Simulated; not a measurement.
# AsBGeH5O: rigid scan of one bond length

Aim: a rigid scan of one bond length, for AsBGeH5O, run from a script. SMILES: [GeH3][O]B[AsH].

Computed with an electronic-structure code, driven from Python. Level of theory: CAM-B3LYP/def2-SVP.

### Step 1. Starting point

Bond lengths: Ge1–O2 1.792 Å, O2–B3 1.462 Å, B3–As4 2.042 Å, Ge1–H5 1.551 Å, Ge1–H6 1.550 Å, Ge1–H7 1.551 Å, B3–H8 1.182 Å, As4–H9 1.564 Å. Angles: Ge1–O2–B3 105.2°, O2–Ge1–H5 109.9°, O2–Ge1–H6 109.2°, O2–Ge1–H7 110.0°, H5–Ge1–H6 108.9°, H5–Ge1–H7 109.8°, H6–Ge1–H7 109.0°, O2–B3–As4 120.3°, O2–B3–H8 120.0°, As4–B3–H8 119.7°, B3–As4–H9 92.5°.

No structure file is read: the coordinates are typed or built in the script.

### Step 2. Script

Contents of run_scan.py:

```python
# -*- coding: utf-8 -*-
import warnings

import dft as az
from ase import Atoms
import matplotlib.pyplot as plt
import numpy as np


def main():
    warnings.simplefilter("ignore", az.DeckWarning)

    atoms = Atoms(["Ge", "O", "B", "As", "H", "H", "H", "H", "H"], positions=[
        [-1.1859, 0.5896, -0.2584],
        [-0.0261, -0.5785, -0.966],
        [0.6864, -1.1507, 0.1749],
        [2.4489, -0.3334, 0.8037],
        [-0.4185, 1.6983, 0.5082],
        [-2.0094, 1.2438, -1.3968],
        [-2.154, -0.1427, 0.7071],
        [0.2717, -2.1237, 0.702],
        [2.387, 0.7974, -0.2748],
    ])
    mol = az.Crystal.molecule_from_ase(atoms)

    symbols = [site.symbol for site in mol.cartesian_sites]
    start = np.array([site.position_ang for site in mol.cartesian_sites])
    axis = (start[6] - start[0]) / np.linalg.norm(start[6] - start[0])
    moving = [6]
    lengths, energies = [1.365, 1.427, 1.489, 1.551, 1.613, 1.675, 1.737, 1.83], []
    for length in lengths:
        xyz = start.copy()
        xyz[moving] += (length - np.linalg.norm(start[6] - start[0])) * axis
        point = az.Crystal.molecule()
        for symbol, place in zip(symbols, xyz):
            point = point.atom(symbol, place.tolist())
        calc = point.calculation()
        calc = calc.basis(gaussian="def2-SVP")
        calc = calc.functional("cam_b3lyp").spin("collinear", total=1)
        r = calc.run().report
        energies.append(r["free_energy_ev"])
        print(f"r = {length:6.3f} A  E = {energies[-1]:.5f} eV  <S^2> = {abs(r['mean_field']['state']['spin_squared']):.3f}")

    fit = np.polynomial.Polynomial.fit(lengths, np.array(energies) - min(energies), 4).convert()
    roots = [r.real for r in fit.deriv().roots() if abs(r.imag) < 1e-9 and fit.deriv(2)(r.real) > 0]
    r_e = min(roots, key=lambda r: abs(r - lengths[int(np.argmin(energies))]))
    print(f"minimum of the fit at {r_e:.4f} A, force constant {fit.deriv(2)(r_e):.2f} eV/A^2")
    plt.figure(figsize=(4.5, 3))
    plt.plot(lengths, np.array(energies) - min(energies), "o-")
    plt.xlabel("bond length (A)")
    plt.ylabel("E - E(min) (eV)")
    plt.tight_layout()
    plt.savefig("scan.png", dpi=100)


if __name__ == "__main__":
    main()
```

### Step 3. The run

Command:

```console
$ python run_scan.py
```

The program printed:

```text
r =  1.365 A  E = -120152.40738 eV  <S^2> = 0.753
r =  1.427 A  E = -120152.61517 eV  <S^2> = 0.753
r =  1.489 A  E = -120152.71690 eV  <S^2> = 0.753
r =  1.551 A  E = -120152.73674 eV  <S^2> = 0.753
r =  1.613 A  E = -120152.69374 eV  <S^2> = 0.753
r =  1.675 A  E = -120152.60293 eV  <S^2> = 0.753
r =  1.737 A  E = -120152.47614 eV  <S^2> = 0.753
r =  1.830 A  E = -120152.23839 eV  <S^2> = 0.753
minimum of the fit at 1.5370 A, force constant 17.41 eV/A^2
```

Run time: 2 min. Hardware: 1 thread of Arm Neoverse V1, shared host; peak memory 0.62 GiB.

### Step 4. The engine's runs

One row for each of the 8 runs:

```csv
run,distance (Å),energy from run 4 (eV),<S²>,SCF cycles,CPU time (s)
1,1.36,0.3294,0.75,29,15
2,1.43,0.1216,0.75,29,15
3,1.49,0.0198,0.75,29,15
4,1.55,0.0000,0.75,29,15
5,1.61,0.0430,0.75,29,15
6,1.68,0.1338,0.75,29,15
7,1.74,0.2606,0.75,29,15
8,1.83,0.4983,0.75,29,15
```

### Step 5. Summary of results

```
                        quantity     value
bond length at the fit's minimum  1.5370 Å
                   runs compared         8
                 range of energy  0.498 eV
      lowest point, distance (Å)      1.55
```

In words: The curve has its lowest point inside the range, at 1.55. The ends stand 0.329 and 0.498 eV above it. The distance scanned is the script's pair 0, 6. Notes:
- The rest of the molecule is held rigid at a force-field or estimated start geometry, and the basis set is modest; single-reference methods fail as a bond breaks.
- The species is open-shell (spin multiplicity 2).
